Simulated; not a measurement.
**LaSb: a sweep of the k mesh**

Aim: hold LaSb and all else fixed and vary the k mesh, to see how far energy and properties move.

Program: an electronic-structure code. Level of theory: DFT PBE, with the methods named in each step. These are calculated values, not measurements.

### Step 1. The system as given

The structure is cubic, space group Fm-3m (No. 225). Conventional cell: a = 6.551 Å, b = 6.551 Å, c = 6.551 Å, α = 90.00°, β = 90.00°, γ = 90.00°. La (site symmetry m-3m) is surrounded by 6 Sb at 3.28 Å. Around Sb (site symmetry m-3m) lie 6 La at 3.28 Å.

Structure file:

```cif
data_structure
_symmetry_space_group_name_H-M 'Fm-3m'
_symmetry_Int_Tables_number 225
_cell_length_a 6.5506
_cell_length_b 6.5506
_cell_length_c 6.5506
_cell_angle_alpha 90.000
_cell_angle_beta 90.000
_cell_angle_gamma 90.000
_cell_volume 281.08
loop_
_atom_site_label
_atom_site_type_symbol
_atom_site_symmetry_multiplicity
_atom_site_Wyckoff_symbol
_atom_site_fract_x
_atom_site_fract_y
_atom_site_fract_z
_atom_site_occupancy
La1 La 4 a 0.00000 0.00000 0.00000 1
Sb1 Sb 4 b 0.50000 0.00000 0.00000 1
```

The file gives the conventional cell by its symmetry; the runs use the cell typed in the input.

The cell was relaxed by PAW from a hypothetical start (rocksalt type); it needn't be the stable phase of this composition.

Atoms are numbered in the order of the input: La1, Sb2.

### Step 2. With k mesh [3, 3, 3]

The input, input.yaml:

```yaml
crystal:
  lattice:
    - [0.0, 3.2752832228, 3.2752832228]
    - [3.2752832228, 0.0, 3.2752832228]
    - [3.2752832228, 3.2752832228, 0.0]
  atoms:
    - { symbol: La, position: [0.0, 0.0, 0.0] }
    - { symbol: Sb, position: [0.5, 0.5, 0.5] }
kpoints:
  mp_grid: { grid: [3, 3, 3] }
scf:
  occupations: { method: fermi_dirac, width: 0.03 }
hamiltonian:
  xc: pbe
  pseudopotentials: { kind: all_electron, lapw: { basis_error: 0.0005 } }
output:
  forces: true
  stress: true
  eigenvalues: true
```

The run is started by

```bash
dft run input.yaml --threads 1 --pin off --max-ram 2048MiB --backend cpu --events-out ev --progress --plain --runs-dir out
```

The log of the run (excerpt; [...] marks lines left out):

```text
LAPW: plane waves up to 6.722 Å⁻¹, error target 5.0e-4 eV per atom; small_component_spin mean_spin; Sb in spheres of 1.669 Å, 23 of its electrons in bands, Dirac shells []; La in spheres of 1.606 Å, 29 of its electrons in bands, Dirac shells []
[...]
Pseudopotentials: kind: all_electron
Pseudopotential: La, LAPW, valence charge 29, Koelling and Harmon's equation, gaussian nucleus
Pseudopotential: Sb, LAPW, valence charge 23, Koelling and Harmon's equation, gaussian nucleus
Functional definition: PBE
[...]
Crystal: 2 atoms, lattice volume = 70.271 Å³
Basis set: ecut = 172.16281646856115 eV, 339 PW (Γ), exchange–correlation at level 2
Bands: 32, of which v1, the nominal top of the filled ones, is band 26 counted from 1 (25 counted from 0)
Symmetry: 48 space group operations
Space group: Fm-3m (ITA 225), of the structure as read, at distance tolerance 4.1e-5 Å
k-points: 4 of 27
[...]
SCF iter   1: F=—  HF=-407478.815876 eV  |F-HF|=—  |Δ(HF+E_count)|=         —  Δρ=1.67e-2  dr2=4.38e-1  ethr=8.44e-4  ⟨swp⟩=2.0  Hψ=808  notcnv=0
[...]
the basis was enlarged: its passes take 206.7 KiB over the memory plan, 1 of 1 planned eigensolver slots
[...]
SCF iter   8: F=-407478.772065 eV  HF=-407478.772065 eV  |F-HF|=3.84e-9  |Δ(HF+E_count)|=   1.37e-7  Δρ=1.63e-6  dr2=1.54e-9  ethr=4.09e-9  ⟨swp⟩=2.2  Hψ=414  notcnv=0
[...]
SCF converged after 8 iterations
Free energy (F): -407478.772065 eV
[...]
E sigma→0 (E₀):  -407478.767048 eV
Entropy (-TS):   -0.010035 eV (-5.017 meV/atom)
Fermi energy:    12.108358 eV
[...]
--- Forces (eV/Å), atoms counted from 1 ---
  atom   1  La    -0.00000000     0.00000000     0.00000000
  atom   2  Sb     0.00000000    -0.00000000     0.00000000
[...]
--- Stress (GPa, compression-positive) ---
        0.162753      -0.000000       0.000000
       -0.000000       0.162753       0.000000
        0.000000       0.000000       0.162753
  P = ⅓ Tr σ = 0.1628 GPa (1.628 kbar)
--- Band table (eV) ---
[...]
```

Run time: 2.8 s. Hardware: 1 thread, shared host.

Result: pressure 0.16 GPa; no gap.

### Step 3. With k mesh [3, 3, 3], PAW files

Edit input.yaml of step 2 so:

```diff
@@ -14,3 +14,3 @@
   xc: pbe
-  pseudopotentials: { kind: all_electron, lapw: { basis_error: 0.0005 } }
+  pseudopotentials: { kind: paw }
 output:
@@ -19 +19,2 @@
   eigenvalues: true
+  efg: { contact_densities: true }
```

The run is started by

```bash
dft run input.yaml --threads 1 --pin off --max-ram 2048MiB --backend cpu --events-out ev --progress --plain --runs-dir out
```

The log of the run (excerpt; [...] marks lines left out):

```text
Sb, La: output.efg is read without spin–orbit coupling, which moves field gradients at and beside such atoms by some per cent and up to a factor of two; PAW files take it under magnetization.noncollinear and magnetization.spin_orbit
[...]
Pseudopotentials: kind: paw
Pseudopotential: La, paw, valence charge 11, recommended cutoff 420 eV (normal)
Pseudopotential: Sb, paw, valence charge 15, recommended cutoff 420 eV (normal)
[... 1 set-up line as earlier in the session ...]
[...]
Crystal: 2 atoms, lattice volume = 70.271 Å³
Basis set: ecut = 420 eV, 1363 PW (Γ), exchange–correlation on 64×64×64 points (8 copies of the dense FFT grid, shifted against one another)
Bands: 17, of which v1, the nominal top of the filled ones, is band 13 counted from 1 (12 counted from 0)
[... 2 set-up lines as earlier in the session ...]
k-points: 4 of 27
[...]
SCF iter   7: F=-12736.961402 eV  HF=-12736.961402 eV  |F-HF|=4.62e-9  |Δ(HF+E_count)|=   5.49e-8  Δρ=2.72e-6  dr2=4.90e-9  ethr=3.85e-10  ⟨swp⟩=5.8  Hψ=289  notcnv=0
[...]
SCF converged after 7 iterations
Free energy (F): -12736.961402 eV
[...]
E sigma→0 (E₀):  -12736.956353 eV
Entropy (-TS):   -0.010099 eV (-5.049 meV/atom)
Fermi energy:    9.380844 eV
[...]
--- Forces (eV/Å), atoms counted from 1 ---
  atom   1  La    -0.00000000     0.00000000    -0.00000000
  atom   2  Sb     0.00000000    -0.00000000     0.00000000
[...]
--- Stress (GPa, compression-positive) ---
        0.146745      -0.000000       0.000000
       -0.000000       0.146745      -0.000000
        0.000000      -0.000000       0.146745
  P = ⅓ Tr σ = 0.1467 GPa (1.467 kbar)
--- Band table (eV) ---
  k-point 0: bands = ["-23.2603", "-18.3709", "-18.3709", "-18.3447", "-18.3447", "-18.3447", "-6.8773", "-6.8773", "-6.8773", "0.4173", "9.4868", "9.4868", "9.4868", "10.6067", "10.6067", "10.6067", "11.2047"]
[...]
```

Run time: 3.2 s. Hardware: 1 thread, shared host.

This run gives: pressure 0.15 GPa; no gap.

### Step 4. With k mesh [6, 6, 6]

Edit input.yaml of step 3 so:

```diff
@@ -9,3 +9,3 @@
 kpoints:
-  mp_grid: { grid: [3, 3, 3] }
+  mp_grid: { grid: [6, 6, 6] }
 scf:
@@ -14,3 +14,3 @@
   xc: pbe
-  pseudopotentials: { kind: paw }
+  pseudopotentials: { kind: all_electron, lapw: { basis_error: 0.0005 } }
 output:
@@ -19,2 +19 @@
   eigenvalues: true
-  efg: { contact_densities: true }
```

The run is started by

```bash
dft run input.yaml --threads 1 --pin off --max-ram 2048MiB --backend cpu --events-out ev --progress --plain --runs-dir out
```

The log of the run (excerpt; [...] marks lines left out):

```text
LAPW: plane waves up to 6.722 Å⁻¹, error target 5.0e-4 eV per atom; small_component_spin mean_spin; Sb in spheres of 1.669 Å, 23 of its electrons in bands, Dirac shells []; La in spheres of 1.606 Å, 29 of its electrons in bands, Dirac shells []
[...]
[... 4 set-up lines as earlier in the session ...]
[...]
Crystal: 2 atoms, lattice volume = 70.271 Å³
Basis set: ecut = 172.16281646856115 eV, 339 PW (Γ), exchange–correlation at level 2
Bands: 32, of which v1, the nominal top of the filled ones, is band 26 counted from 1 (25 counted from 0)
[... 2 set-up lines as earlier in the session ...]
k-points: 16 of 216
[...]
SCF iter   1: F=—  HF=-407478.987493 eV  |F-HF|=—  |Δ(HF+E_count)|=         —  Δρ=1.57e-2  dr2=3.84e-1  ethr=7.39e-4  ⟨swp⟩=2.0  Hψ=3236  notcnv=0
[...]
the basis was enlarged: its passes take 206.7 KiB over the memory plan, 1 of 1 planned eigensolver slots
[...]
SCF iter   7: F=-407478.942072 eV  HF=-407478.942072 eV  |F-HF|=8.38e-9  |Δ(HF+E_count)|=   9.89e-8  Δρ=3.21e-6  dr2=5.50e-9  ethr=1.55e-10  ⟨swp⟩=3.0  Hψ=1706  notcnv=0
[...]
SCF converged after 7 iterations
Free energy (F): -407478.942072 eV
[...]
E sigma→0 (E₀):  -407478.941885 eV
Entropy (-TS):   -0.000375 eV (-0.187 meV/atom)
Fermi energy:    11.988388 eV
[...]
--- Forces (eV/Å), atoms counted from 1 ---
  atom   1  La     0.00000000    -0.00000000     0.00000000
  atom   2  Sb     0.00000000    -0.00000000     0.00000000
[...]
--- Stress (GPa, compression-positive) ---
        0.050644      -0.000000       0.000000
       -0.000000       0.050644      -0.000000
        0.000000      -0.000000       0.050644
  P = ⅓ Tr σ = 0.0506 GPa (0.506 kbar)
--- Band table (eV; the first three rows and the last of 16) ---
[...]
```

Run time: 6.2 s. Hardware: 1 thread, shared host.

Read from it: pressure 0.05 GPa; no gap.

### Step 5. With k mesh [6, 6, 6], PAW files

Edit input.yaml of step 4 so:

```diff
@@ -14,3 +14,3 @@
   xc: pbe
-  pseudopotentials: { kind: all_electron, lapw: { basis_error: 0.0005 } }
+  pseudopotentials: { kind: paw }
 output:
@@ -19 +19,6 @@
   eigenvalues: true
+  efg: { contact_densities: true }
+  write_density: true
+  write_potential: true
+  elf: true
+  volumetric_format: npy
```

The run is started by

```bash
dft run input.yaml --threads 1 --pin off --max-ram 2048MiB --backend cpu --events-out ev --progress --plain --runs-dir out
```

The log of the run (excerpt; [...] marks lines left out):

```text
Sb, La: output.efg is read without spin–orbit coupling, which moves field gradients at and beside such atoms by some per cent and up to a factor of two; PAW files take it under magnetization.noncollinear and magnetization.spin_orbit
[...]
[... 4 set-up lines as earlier in the session ...]
[...]
Crystal: 2 atoms, lattice volume = 70.271 Å³
Basis set: ecut = 420 eV, 1363 PW (Γ), exchange–correlation on 64×64×64 points (8 copies of the dense FFT grid, shifted against one another)
Bands: 17, of which v1, the nominal top of the filled ones, is band 13 counted from 1 (12 counted from 0)
[... 2 set-up lines as earlier in the session ...]
k-points: 16 of 216
[...]
SCF iter   8: F=-12737.131324 eV  HF=-12737.131324 eV  |F-HF|=9.84e-10  |Δ(HF+E_count)|=   1.31e-7  Δρ=1.21e-6  dr2=1.21e-9  ethr=3.85e-10  ⟨swp⟩=6.9  Hψ=1879  notcnv=0
[...]
SCF converged after 8 iterations
Free energy (F): -12737.131324 eV
[...]
E sigma→0 (E₀):  -12737.131141 eV
Entropy (-TS):   -0.000367 eV (-0.184 meV/atom)
Fermi energy:    9.260075 eV
[...]
--- Forces (eV/Å), atoms counted from 1 ---
  atom   1  La    -0.00000000    -0.00000000    -0.00000000
  atom   2  Sb     0.00000000    -0.00000000     0.00000000
[...]
--- Stress (GPa, compression-positive) ---
        0.032672      -0.000000      -0.000000
       -0.000000       0.032672      -0.000000
        0.000000       0.000000       0.032672
  P = ⅓ Tr σ = 0.0327 GPa (0.327 kbar)
--- Band table (eV; the first three rows and the last of 16) ---
  k-point 0: bands = ["-23.3002", "-18.3207", "-18.3207", "-18.2948", "-18.2948", "-18.2948", "-6.9110", "-6.9110", "-6.9110", "0.4426", "9.4932", "9.4932", "9.4932", "10.5985", "10.5985", "10.5985", "11.1567"]
[...]
```

Run time: 4.6 s. Hardware: 1 thread, shared host.

This run gives: pressure 0.03 GPa; no gap.

### Step 6. With k mesh [8, 8, 8]

The input, input.yaml:

```yaml
crystal:
  lattice:
    - [0.0, 3.2752832228, 3.2752832228]
    - [3.2752832228, 0.0, 3.2752832228]
    - [3.2752832228, 3.2752832228, 0.0]
  atoms:
    - { symbol: La, position: [0.0, 0.0, 0.0] }
    - { symbol: Sb, position: [0.5, 0.5, 0.5] }
kpoints:
  mp_grid: { grid: [8, 8, 8] }
scf:
  occupations: { method: fermi_dirac, width: 0.03 }
hamiltonian:
  xc: pbe
  pseudopotentials: { kind: all_electron, lapw: { basis_error: 0.0005 } }
output:
  forces: true
  stress: true
  eigenvalues: true
```

The run is started by

```bash
dft run input.yaml --threads 1 --pin off --max-ram 2048MiB --backend cpu --events-out ev --progress --plain --runs-dir out
```

The log of the run (excerpt; [...] marks lines left out):

```text
LAPW: plane waves up to 6.722 Å⁻¹, error target 5.0e-4 eV per atom; small_component_spin mean_spin; Sb in spheres of 1.669 Å, 23 of its electrons in bands, Dirac shells []; La in spheres of 1.606 Å, 29 of its electrons in bands, Dirac shells []
[...]
[... 4 set-up lines as earlier in the session ...]
[...]
Crystal: 2 atoms, lattice volume = 70.271 Å³
Basis set: ecut = 172.16281646856115 eV, 339 PW (Γ), exchange–correlation at level 2
Bands: 32, of which v1, the nominal top of the filled ones, is band 26 counted from 1 (25 counted from 0)
[... 2 set-up lines as earlier in the session ...]
k-points: 29 of 512
[...]
SCF iter   1: F=—  HF=-407478.991861 eV  |F-HF|=—  |Δ(HF+E_count)|=         —  Δρ=1.57e-2  dr2=3.87e-1  ethr=7.45e-4  ⟨swp⟩=2.1  Hψ=5867  notcnv=0
[...]
the basis was enlarged: its passes take 206.7 KiB over the memory plan, 1 of 1 planned eigensolver slots
[...]
SCF iter   7: F=-407478.946573 eV  HF=-407478.946573 eV  |F-HF|=7.28e-9  |Δ(HF+E_count)|=   1.15e-7  Δρ=3.15e-6  dr2=4.34e-9  ethr=1.57e-10  ⟨swp⟩=3.0  Hψ=3090  notcnv=0
[...]
SCF converged after 7 iterations
Free energy (F): -407478.946573 eV
[...]
E sigma→0 (E₀):  -407478.945946 eV
Entropy (-TS):   -0.001255 eV (-0.628 meV/atom)
Fermi energy:    11.985973 eV
[...]
--- Forces (eV/Å), atoms counted from 1 ---
  atom   1  La     0.00000000     0.00000000    -0.00000000
  atom   2  Sb     0.00000000     0.00000000     0.00000000
[...]
--- Stress (GPa, compression-positive) ---
       -0.004511       0.000000      -0.000000
        0.000000      -0.004511       0.000000
       -0.000000       0.000000      -0.004511
  P = ⅓ Tr σ = -0.0045 GPa (-0.045 kbar)
--- Band table (eV; the first three rows and the last of 29) ---
[...]
```

Wall time 9.7 s (1 thread, shared host).

In short: pressure 0.00 GPa; no gap.

### Step 7. With k mesh [8, 8, 8], PAW files

Edit input.yaml of step 6 so:

```diff
@@ -14,3 +14,3 @@
   xc: pbe
-  pseudopotentials: { kind: all_electron, lapw: { basis_error: 0.0005 } }
+  pseudopotentials: { kind: paw }
 output:
@@ -19 +19,2 @@
   eigenvalues: true
+  efg: { contact_densities: true }
```

The run is started by

```bash
dft run input.yaml --threads 1 --pin off --max-ram 2048MiB --backend cpu --events-out ev --progress --plain --runs-dir out
```

The log of the run (excerpt; [...] marks lines left out):

```text
Sb, La: output.efg is read without spin–orbit coupling, which moves field gradients at and beside such atoms by some per cent and up to a factor of two; PAW files take it under magnetization.noncollinear and magnetization.spin_orbit
[...]
[... 4 set-up lines as earlier in the session ...]
[...]
Crystal: 2 atoms, lattice volume = 70.271 Å³
Basis set: ecut = 420 eV, 1363 PW (Γ), exchange–correlation on 64×64×64 points (8 copies of the dense FFT grid, shifted against one another)
Bands: 17, of which v1, the nominal top of the filled ones, is band 13 counted from 1 (12 counted from 0)
[... 2 set-up lines as earlier in the session ...]
k-points: 29 of 512
[...]
SCF iter   6: F=-12737.135814 eV  HF=-12737.135814 eV  |F-HF|=1.44e-8  |Δ(HF+E_count)|=   2.26e-8  Δρ=7.67e-6  dr2=5.72e-8  ethr=3.85e-10  ⟨swp⟩=7.0  Hψ=2447  notcnv=0
[...]
SCF converged after 6 iterations
Free energy (F): -12737.135814 eV
[...]
E sigma→0 (E₀):  -12737.135192 eV
Entropy (-TS):   -0.001244 eV (-0.622 meV/atom)
Fermi energy:    9.257253 eV
[...]
--- Forces (eV/Å), atoms counted from 1 ---
  atom   1  La    -0.00000000     0.00000000     0.00000000
  atom   2  Sb     0.00000000    -0.00000000     0.00000000
[...]
--- Stress (GPa, compression-positive) ---
       -0.021324       0.000000       0.000000
        0.000000      -0.021324      -0.000000
        0.000000       0.000000      -0.021324
  P = ⅓ Tr σ = -0.0213 GPa (-0.213 kbar)
--- Band table (eV; the first three rows and the last of 29) ---
  k-point 0: bands = ["-23.3006", "-18.3277", "-18.3277", "-18.3019", "-18.3019", "-18.3019", "-6.9110", "-6.9110", "-6.9110", "0.4390", "9.4904", "9.4904", "9.4904", "10.5985", "10.5985", "10.5985", "11.1546"]
[...]
```

Run time: 4.8 s. Hardware: 1 thread, shared host.

In short: pressure -0.02 GPa; no gap.

### Step 8. With k mesh [15, 15, 15]

Edit input.yaml of step 7 so:

```diff
@@ -9,3 +9,3 @@
 kpoints:
-  mp_grid: { grid: [8, 8, 8] }
+  mp_grid: { grid: [15, 15, 15] }
 scf:
@@ -14,3 +14,3 @@
   xc: pbe
-  pseudopotentials: { kind: paw }
+  pseudopotentials: { kind: all_electron, lapw: { basis_error: 0.0005 } }
 output:
@@ -19,2 +19 @@
   eigenvalues: true
-  efg: { contact_densities: true }
```

The run is started by

```bash
dft run input.yaml --threads 1 --pin off --max-ram 2048MiB --backend cpu --events-out ev --progress --plain --runs-dir out
```

The log of the run (excerpt; [...] marks lines left out):

```text
LAPW: plane waves up to 6.722 Å⁻¹, error target 5.0e-4 eV per atom; small_component_spin mean_spin; Sb in spheres of 1.669 Å, 23 of its electrons in bands, Dirac shells []; La in spheres of 1.606 Å, 29 of its electrons in bands, Dirac shells []
[...]
[... 4 set-up lines as earlier in the session ...]
[...]
Crystal: 2 atoms, lattice volume = 70.271 Å³
Basis set: ecut = 172.16281646856115 eV, 339 PW (Γ), exchange–correlation at level 2
Bands: 32, of which v1, the nominal top of the filled ones, is band 26 counted from 1 (25 counted from 0)
[... 2 set-up lines as earlier in the session ...]
k-points: 120 of 3375
[...]
SCF iter   1: F=—  HF=-407478.992912 eV  |F-HF|=—  |Δ(HF+E_count)|=         —  Δρ=1.57e-2  dr2=3.87e-1  ethr=7.44e-4  ⟨swp⟩=2.0  Hψ=24262  notcnv=0
[...]
the basis was enlarged: its passes take 206.7 KiB over the memory plan, 1 of 1 planned eigensolver slots
[...]
SCF iter   7: F=-407478.947673 eV  HF=-407478.947673 eV  |F-HF|=9.66e-9  |Δ(HF+E_count)|=   1.38e-7  Δρ=3.26e-6  dr2=5.01e-9  ethr=1.80e-10  ⟨swp⟩=3.0  Hψ=12787  notcnv=0
[...]
SCF converged after 7 iterations
Free energy (F): -407478.947673 eV
[...]
E sigma→0 (E₀):  -407478.947327 eV
Entropy (-TS):   -0.000692 eV (-0.346 meV/atom)
Fermi energy:    12.083090 eV
[...]
--- Forces (eV/Å), atoms counted from 1 ---
  atom   1  La     0.00000000    -0.00000000    -0.00000000
  atom   2  Sb     0.00000000     0.00000000     0.00000000
[...]
--- Stress (GPa, compression-positive) ---
       -0.008215      -0.000000       0.000000
       -0.000000      -0.008215       0.000000
        0.000000       0.000000      -0.008215
  P = ⅓ Tr σ = -0.0082 GPa (-0.082 kbar)
--- Band table (eV; the first three rows and the last of 120) ---
[...]
```

Run time: 30 s. Hardware: 1 thread, shared host.

Read from it: pressure -0.01 GPa; no gap.

### Step 9. With k mesh [15, 15, 15], PAW files

Edit input.yaml of step 8 so:

```diff
@@ -14,3 +14,3 @@
   xc: pbe
-  pseudopotentials: { kind: all_electron, lapw: { basis_error: 0.0005 } }
+  pseudopotentials: { kind: paw }
 output:
@@ -19 +19,2 @@
   eigenvalues: true
+  efg: { contact_densities: true }
```

The run is started by

```bash
dft run input.yaml --threads 1 --pin off --max-ram 2048MiB --backend cpu --events-out ev --progress --plain --runs-dir out
```

The log of the run (excerpt; [...] marks lines left out):

```text
Sb, La: output.efg is read without spin–orbit coupling, which moves field gradients at and beside such atoms by some per cent and up to a factor of two; PAW files take it under magnetization.noncollinear and magnetization.spin_orbit
[...]
[... 4 set-up lines as earlier in the session ...]
[...]
Crystal: 2 atoms, lattice volume = 70.271 Å³
Basis set: ecut = 420 eV, 1363 PW (Γ), exchange–correlation on 64×64×64 points (8 copies of the dense FFT grid, shifted against one another)
Bands: 17, of which v1, the nominal top of the filled ones, is band 13 counted from 1 (12 counted from 0)
[... 2 set-up lines as earlier in the session ...]
k-points: 120 of 3375
[...]
SCF iter   6: F=-12737.136918 eV  HF=-12737.136918 eV  |F-HF|=1.23e-8  |Δ(HF+E_count)|=   2.28e-8  Δρ=7.04e-6  dr2=4.77e-8  ethr=3.85e-10  ⟨swp⟩=7.0  Hψ=10002  notcnv=0
[...]
SCF converged after 6 iterations
Free energy (F): -12737.136918 eV
[...]
E sigma→0 (E₀):  -12737.136575 eV
Entropy (-TS):   -0.000686 eV (-0.343 meV/atom)
Fermi energy:    9.353710 eV
[...]
--- Forces (eV/Å), atoms counted from 1 ---
  atom   1  La    -0.00000000     0.00000000    -0.00000000
  atom   2  Sb     0.00000000    -0.00000000     0.00000000
[...]
--- Stress (GPa, compression-positive) ---
       -0.025249       0.000000       0.000000
        0.000000      -0.025249       0.000000
        0.000000      -0.000000      -0.025249
  P = ⅓ Tr σ = -0.0252 GPa (-0.252 kbar)
--- Band table (eV; the first three rows and the last of 120) ---
  k-point 0: bands = ["-23.3000", "-18.3266", "-18.3266", "-18.3007", "-18.3007", "-18.3007", "-6.9105", "-6.9105", "-6.9105", "0.4395", "9.4910", "9.4910", "9.4910", "10.5986", "10.5986", "10.5986", "11.1557"]
[...]
```

Run time: 8.3 s. Hardware: 1 thread, shared host.

Result: pressure -0.03 GPa; no gap.

### Step 10. All runs together

| k mesh | energy from the last row of the method (meV/atom) | pressure (GPa) | SCF cycles | time |
| --- | --- | --- | --- | --- |
| 3×3×3, LAPW | 90.14 | 0.16 | 8 | 2.8 s |
| 3×3×3, PAW | 90.11 | 0.15 | 7 | 3.2 s |
| 6×6×6, LAPW | 2.72 | 0.05 | 7 | 6.2 s |
| 6×6×6, PAW | 2.72 | 0.03 | 8 | 4.6 s |
| 8×8×8, LAPW | 0.69 | 0.00 | 7 | 9.7 s |
| 8×8×8, PAW | 0.69 | -0.02 | 6 | 4.8 s |
| 15×15×15, LAPW | 0.00 | -0.01 | 7 | 30 s |
| 15×15×15, PAW | 0.00 | -0.03 | 6 | 8.3 s |

Energies are those extrapolated to zero smearing.

### Step 11. Summary of results

| quantity | value |
| --- | --- |
| energy error of the loosest run (LAPW) | 90.1 meV/atom |
| within 1 meV/atom from | k mesh 8×8×8 |
| pressure, lowest to highest (LAPW) | -0.01 to 0.16 GPa |

In words: The loosest usable run is off by 90.1 meV/atom from the tightest; from k mesh 8×8×8 on, all lie within 1 meV/atom of it. The pressure spans 0.17 GPa (LAPW). The tightest run took 30 s against 2.8 s for the loosest. Spin-orbit coupling is left out, though the cell holds La.
